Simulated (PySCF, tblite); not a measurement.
**C₂H₁₅AlFOSi₅ radical, an adsorbate on a surface model as drawn (Si 5-ring): infrared bands and interaction energy**

What infrared bands and interaction energy should one expect for `[CH3][Al]([CH3])[O][SiH]1[SiH2][SiH2][SiH2][SiH2]1` with `[F]`?

Computed with tblite 0.8.0 and PySCF 2.14.0; each step states its level. No surroundings beyond the atoms listed, unless a continuum is named. Atoms count from 0, parts from 1.

### 1 Starting point

25 atoms, charge 0, multiplicity 2; geometry: rigid parts in contact. Parts: 1 = atoms 0–23, `[CH3][Al]([CH3])[O][SiH]1[SiH2][SiH2][SiH2][SiH2]1`, charge 0; 2 = atom 24, `[F]`, charge 0.

### 2 Docking the parts with GFN2-xTB

What the job is given:

```
{"job": {"kind": "dock", "xc": "GFN2-xTB", "basis": "xTB"}, "charge": 0, "multiplicity": 2, "parts": [{"atoms": "0-23", "charge": 0, "multiplicity": 1}, {"atoms": "24-24", "charge": 0, "multiplicity": 2}]}
Si    -0.490392    -2.665370    -0.125791
Si    -0.647174    -1.745301    -2.272842
Si    -2.005392     0.159811    -2.129581
Si    -2.575860     0.455903     0.123653
Si    -1.133633    -0.944010     1.314437
O      0.231830    -0.024710     1.421651
Al     1.548983     0.991181     1.217153
C      2.790968     1.239978     2.757509
C      1.658805     1.818761    -0.599219
H      0.837040    -3.241311     0.143691
H     -1.399339    -3.816947     0.007378
H     -1.153461    -2.698232    -3.271948
H      0.682922    -1.403730    -2.806575
H     -3.191802     0.028211    -2.989960
H     -1.336281     1.340192    -2.701043
H     -2.511928     1.869830     0.531049
H     -3.985809     0.095532     0.351417
H     -1.443759    -1.265429     2.719891
H      3.208118     0.285994     3.094779
H      3.631024     1.895261     2.516239
H      2.280860     1.672483     3.623795
H      0.764955     2.411459    -0.818312
H      2.518816     2.479603    -0.720711
H      1.720510     1.060839    -1.386659
F     -2.287898     0.888525     2.805556
```

Method: GFN2-xTB search for minima from random contacts, gas phase.

Launch:

```bash
$ OMP_NUM_THREADS=1 python cluster_run.py task.json out
```

This one command runs all jobs of the session in turn.

What it wrote:

```text
step      E/eV     max force
  0    -828.62892    1.958
  1    -828.72660    1.182
  2    -828.85444    1.246
  3    -828.97055    1.407
  4    -829.15487    1.316
  5    -829.22858    1.303
  6    -829.31419    1.065
  7    -829.39434    0.907
  8    -829.45493    0.959
  9    -829.53363    1.412
 10    -829.66639    1.207
 11    -829.72990    0.705
 12    -829.76379    0.656
 13    -829.84691    0.711
 14    -829.87988    0.793
 15    -829.91094    0.632
 16    -829.96453    0.627
 17    -829.99272    0.766
 18    -830.03980    0.745
 19    -830.07402    0.532
 20    -830.10671    0.476
 21    -830.13564    0.427
 22    -830.16238    0.492
 23    -830.18090    0.281
 24    -830.19410    0.282
 25    -830.20306    0.284
 26    -830.21255    0.339
 27    -830.22171    0.208
 28    -830.23061    0.253
 29    -830.23933    0.265
 30    -830.24918    0.256
 31    -830.25861    0.211
 32    -830.26780    0.230
 33    -830.27683    0.271
 34    -830.28706    0.360
 35    -830.29715    0.315
 36    -830.30376    0.139
 37    -830.30735    0.112
 38    -830.30986    0.128
 39    -830.31279    0.152
 40    -830.31657    0.157
 41    -830.32100    0.169
 42    -830.32582    0.143
 43    -830.33138    0.171
 44    -830.33790    0.192
 45    -830.34430    0.203
 46    -830.34928    0.168
 47    -830.35264    0.104
 48    -830.35514    0.135
 49    -830.35772    0.199
 50    -830.36145    0.250
 51    -830.36711    0.270
 52    -830.37407    0.239
 53    -830.38095    0.171
 54    -830.38528    0.148
 55    -830.38807    0.136
 56    -830.39053    0.117
 57    -830.39293    0.126
 58    -830.39559    0.120
 59    -830.39804    0.114
 60    -830.40008    0.116
 61    -830.40178    0.107
 62    -830.40338    0.105
 63    -830.40489    0.088
 64    -830.40617    0.069
 65    -830.40718    0.071
 66    -830.40820    0.070
 67    -830.40922    0.074
 68    -830.41016    0.057
 69    -830.41101    0.069
 70    -830.41185    0.073
 71    -830.41271    0.073
 72    -830.41353    0.066
 73    -830.41426    0.063
 74    -830.41505    0.074
 75    -830.41622    0.092
 76    -830.41815    0.128
 77    -830.42082    0.162
 78    -830.42385    0.180
 79    -830.42690    0.152
 80    -830.43007    0.140
 81    -830.43355    0.142
 82    -830.43764    0.161
 83    -830.44085    0.134
 84    -830.44362    0.199
 85    -830.44662    0.170
 86    -830.45219    0.159
 87    -830.45674    0.175
 88    -830.46150    0.183
 89    -830.46441    0.176
 90    -830.46729    0.132
 91    -830.46993    0.128
 92    -830.47451    0.137
 93    -830.47758    0.142
 94    -830.48197    0.146
 95    -830.48624    0.143
 96    -830.49240    0.182
 97    -830.50113    0.239
 98    -830.51370    0.374
 99    -830.52668    0.384
100    -830.54841    0.472
101    -830.56843    0.391
102    -830.60565    0.466
103    -830.64287    0.610
104    -830.66541    0.576
105    -830.69950    0.440
106    -830.72947    0.334
107    -830.75088    0.304
108    -830.78476    0.399
109    -830.79511    0.459
110    -830.82812    0.387
111    -830.84996    0.332
112    -830.87972    0.376
113    -830.89308    0.314
114    -830.91336    0.324
115    -830.93102    0.235
116    -830.94842    0.217
117    -830.96213    0.200
118    -830.97360    0.236
119    -830.98583    0.279
120    -831.00171    0.298
121    -831.01976    0.258
122    -831.03526    0.234
123    -831.04795    0.238
124    -831.05852    0.348
125    -831.06937    0.245
126    -831.08004    0.270
127    -831.09113    0.240
128    -831.09919    0.164
129    -831.10607    0.143
130    -831.11182    0.151
131    -831.12022    0.191
132    -831.12975    0.199
133    -831.13950    0.178
134    -831.14637    0.153
135    -831.15137    0.138
136    -831.15586    0.177
137    -831.16183    0.197
138    -831.16669    0.136
139    -831.17021    0.122
140    -831.17285    0.112
141    -831.17572    0.136
142    -831.17869    0.113
143    -831.18175    0.125
144    -831.18480    0.126
145    -831.18778    0.115
146    -831.19047    0.105
147    -831.19309    0.129
148    -831.19549    0.109
149    -831.19785    0.097
150    -831.19996    0.122
151    -831.20212    0.111
152    -831.20450    0.120
153    -831.20722    0.118
154    -831.20945    0.117
155    -831.21170    0.095
156    -831.21369    0.112
157    -831.21537    0.096
158    -831.21662    0.071
159    -831.21753    0.073
160    -831.21830    0.101
161    -831.21918    0.100
162    -831.22032    0.098
163    -831.22186    0.091
164    -831.22341    0.092
165    -831.22507    0.120
166    -831.22650    0.100
167    -831.22765    0.072
168    -831.22853    0.075
169    -831.22932    0.059
170    -831.23002    0.063
171    -831.23070    0.056
172    -831.23142    0.086
173    -831.23215    0.088
174    -831.23281    0.066
175    -831.23333    0.043
176    -831.23373    0.049
177    -831.23409    0.049
178    -831.23441    0.038
179    -831.23467    0.033
180    -831.23491    0.034
181    -831.23519    0.038
182    -831.23552    0.044
183    -831.23585    0.045
184    -831.23610    0.043
185    -831.23625    0.030
186    -831.23636    0.026
187    -831.23648    0.029
188    -831.23662    0.030
189    -831.23677    0.036
190    -831.23694    0.031
191    -831.23712    0.037
192    -831.23733    0.039
193    -831.23758    0.036
194    -831.23789    0.044
195    -831.23824    0.039
196    -831.23859    0.041
197    -831.23888    0.036
198    -831.23912    0.036
199    -831.23934    0.043
200    -831.23957    0.038
201    -831.23957    0.038
202    -831.24434    0.161
203    -831.24638    0.126
204    -831.24946    0.091
205    -831.25273    0.160
206    -831.25578    0.164
207    -831.25862    0.171
208    -831.25809    0.186
209    -831.26133    0.156
210    -831.25765    0.385
211    -831.26052    0.205
212    -831.26293    0.093
213    -831.25936    0.363
214    -831.25890    0.231
215    -831.26313    0.156
216    -831.26554    0.082
217    -831.26552    0.174
218    -831.26390    0.213
219    -831.26624    0.240
220    -831.26705    0.184
221    -831.26828    0.116
222    -831.26906    0.049
223    -831.26964    0.047
224    -831.27052    0.047
225    -831.27113    0.081
226    -831.27162    0.045
227    -831.27182    0.042
228    -831.27183    0.027
229    -831.27198    0.045
230    -831.27206    0.026
231    -831.27216    0.017
232    -831.27225    0.028
233    -831.27237    0.020
234    -831.27247    0.015
235    -831.27251    0.023
236    -831.27256    0.016
237    -831.27264    0.015

distinct minima (kcal/mol above the lowest): 0.00 10.89 12.74
binding energy -115.660 kcal/mol
```

Wall time 52 s (1 thread of Intel Xeon 6975P-C, shared host).

Along the way:

| step | energy from step 0 (eV) | largest force (eV/Å) |
| --- | --- | --- |
| 0 | 0.0000 | 1.9578 |
| 9 | -0.9047 | 1.4119 |
| 18 | -1.4109 | 0.7443 |
| 27 | -1.5928 | 0.2079 |
| 36 | -1.6748 | 0.1395 |
| 45 | -1.7154 | 0.2026 |
| 54 | -1.7564 | 0.1482 |
| 63 | -1.7760 | 0.0881 |
| 72 | -1.7846 | 0.0661 |
| 81 | -1.8046 | 0.1421 |
| 90 | -1.8384 | 0.1320 |
| 99 | -1.8978 | 0.3837 |
| 108 | -2.1558 | 0.3991 |
| 117 | -2.3332 | 0.2007 |
| 126 | -2.4511 | 0.2701 |
| 135 | -2.5225 | 0.1378 |
| 144 | -2.5559 | 0.1266 |
| 153 | -2.5783 | 0.1181 |
| 162 | -2.5914 | 0.0980 |
| 171 | -2.6018 | 0.0558 |
| 180 | -2.6060 | 0.0342 |
| 189 | -2.6078 | 0.0366 |
| 198 | -2.6102 | 0.0355 |
| 207 | -2.6297 | 0.1707 |
| 216 | -2.6366 | 0.0821 |
| 225 | -2.6422 | 0.0812 |
| 234 | -2.6436 | 0.0153 |
| 237 | -2.6437 | 0.0142 |

Distances of close pairs at the start and the end, largest changes first:

| bond | before (Å) | after (Å) | change (Å) |
| --- | --- | --- | --- |
| Si0–Si4 | 2.335 | 4.414 | +2.079 |
| Si0–Al6 | 4.397 | 2.542 | -1.855 |
| Si4–F24 | 2.629 | 1.618 | -1.011 |
| Si3–Si4 | 2.336 | 2.295 | -0.042 |
| Si4–O5 | 1.650 | 1.609 | -0.041 |
| O5–Al6 | 1.676 | 1.711 | +0.035 |
| Si4–H17 | 1.475 | 1.457 | -0.017 |
| Si0–Si1 | 2.341 | 2.357 | +0.016 |

Bonds of the start that broke: Si0–Si4.


Contacts between the parts in the structure taken on (a selection, picked against the atoms' radii; other short pairs can be missing):

| atoms | distance (Å) | kind (by distance and angle) | angle (°) |
| --- | --- | --- | --- |
| Si4···F24 | 1.62 | bonding distance | – |

Minima and a leading contact of each: 0.00 kcal/mol, Si4···F24 1.62 Å (bond); 10.89 kcal/mol, Si4···F24 1.63 Å (bond); 12.74 kcal/mol, Si0···F24 1.62 Å (bond).

### 3 Harmonic vibrations: GFN2-xTB

What the job is given:

```
{"job": {"kind": "ir", "xc": "GFN2-xTB", "basis": "xTB"}, "charge": 0, "multiplicity": 2, "parts": [{"atoms": "0-23", "charge": 0, "multiplicity": 1}, {"atoms": "24-24", "charge": 0, "multiplicity": 2}]}
Si     0.634687    -1.811355    -0.497615
Si    -0.632554    -0.937927    -2.282555
Si    -2.373040     0.494121    -1.657170
Si    -3.132889     0.199121     0.531547
Si    -1.637071     0.931534     2.109960
O     -0.183996     0.517375     1.558033
Al     1.355556     0.197942     0.883020
C      2.679869    -0.513206     2.213908
C      1.882954     1.483361    -0.574653
H      1.796276    -2.650650    -0.862920
H     -0.159177    -2.795875     0.273244
H     -1.112954    -2.110319    -3.038231
H      0.334856    -0.350752    -3.224709
H     -3.434759     0.352358    -2.672864
H     -1.902368     1.873052    -1.880951
H     -4.463114     0.805485     0.715748
H     -3.392775    -1.248648     0.698366
H     -1.708609     0.623241     3.532417
H      2.349116    -1.465215     2.645442
H      3.664389    -0.691022     1.771999
H      2.835962     0.167306     3.059134
H      1.035100     1.865486    -1.152877
H      2.386262     2.360212    -0.154962
H      2.587758     1.045470    -1.288075
F     -1.698062     2.548530     2.102805
```

Method: GFN2-xTB harmonic vibrations, gas phase.

What it wrote:

```text
mode    cm-1     km/mol
  1      19.4      0.25
  2      50.1      0.02
  3      55.4      0.53
  4      57.7      0.06
  5      67.6      0.97
  6      76.3      0.32
  7      83.0      0.58
  8      89.0      0.09
  9      92.9      0.26
 10     106.1      0.14
 11     119.9      2.19
 12     138.0      3.66
 13     152.1      3.11
 14     174.5      1.37
 15     234.3     29.16
 16     247.3     14.57
 17     281.1      5.39
 18     282.7      9.09
 19     307.9     24.32
 20     336.5      7.87
 21     340.9     18.75
 22     370.6     26.73
 23     373.7      9.63
 24     391.4      5.33
 25     421.3     16.50
 26     442.1     10.65
 27     461.8      2.93
 28     467.0      2.13
 29     494.3    236.50
 30     497.7      7.44
 31     501.0     32.14
 32     510.8     97.59
 33     524.4     11.29
 34     534.2      4.46
 35     540.4     18.77
 36     564.0    291.65
 37     606.0    412.82
 38     630.5    452.91
 39     642.6    116.33
 40     646.8    205.94
 41     671.9     95.88
 42     696.5     51.67
 43     789.3    152.21
 44     819.4    107.41
 45     823.8    243.73
 46     838.8    453.46
 47     856.8    138.91
 48    1029.1    468.85
 49    1276.2     17.74
 50    1303.0     14.94
 51    1463.3      4.52
 52    1466.3      1.40
 53    1468.3      0.18
 54    1478.2      1.04
 55    2087.3    269.72
 56    2098.7    248.87
 57    2111.1    224.33
 58    2123.8     58.48
 59    2135.4    384.34
 60    2153.9    393.17
 61    2156.5    266.63
 62    2162.8    465.36
 63    2267.2    343.44
 64    2908.6     32.64
 65    2918.5     28.62
 66    2921.8     58.55
 67    2927.8     51.22
 68    2940.1     17.32
 69    2944.5     51.16
```

Run time: 6.8 s. Hardware: 1 thread of Intel Xeon 6975P-C, shared host.

The strongest bands and the atoms that carry them:

| cm⁻¹ | km/mol | atoms |
| --- | --- | --- |
| 606 | 412.8 | H11 29 %, H12 24 %, H14 13 % |
| 630 | 452.9 | Al6 27 %, H17 12 %, C8 10 % |
| 839 | 453.5 | H10 19 %, H9 18 %, H14 17 %, H13 16 % |
| 1029 | 468.9 | O5 76 %, Si4 20 % |
| 2154 | 393.2 | H14 71 %, H11 16 % |
| 2163 | 465.4 | H12 81 % |

Strongest bands of the parts alone (cm⁻¹, km/mol): part 1: 976 (584), 2158 (590), 2172 (1140).

On forming the cluster at 298.15 K and 1 atm (harmonic, kcal/mol): zero-point energy +0.87, all enthalpy terms beyond the electronic energy +0.53, −TΔS +8.15.

(Part 1 of 3 ends here.)
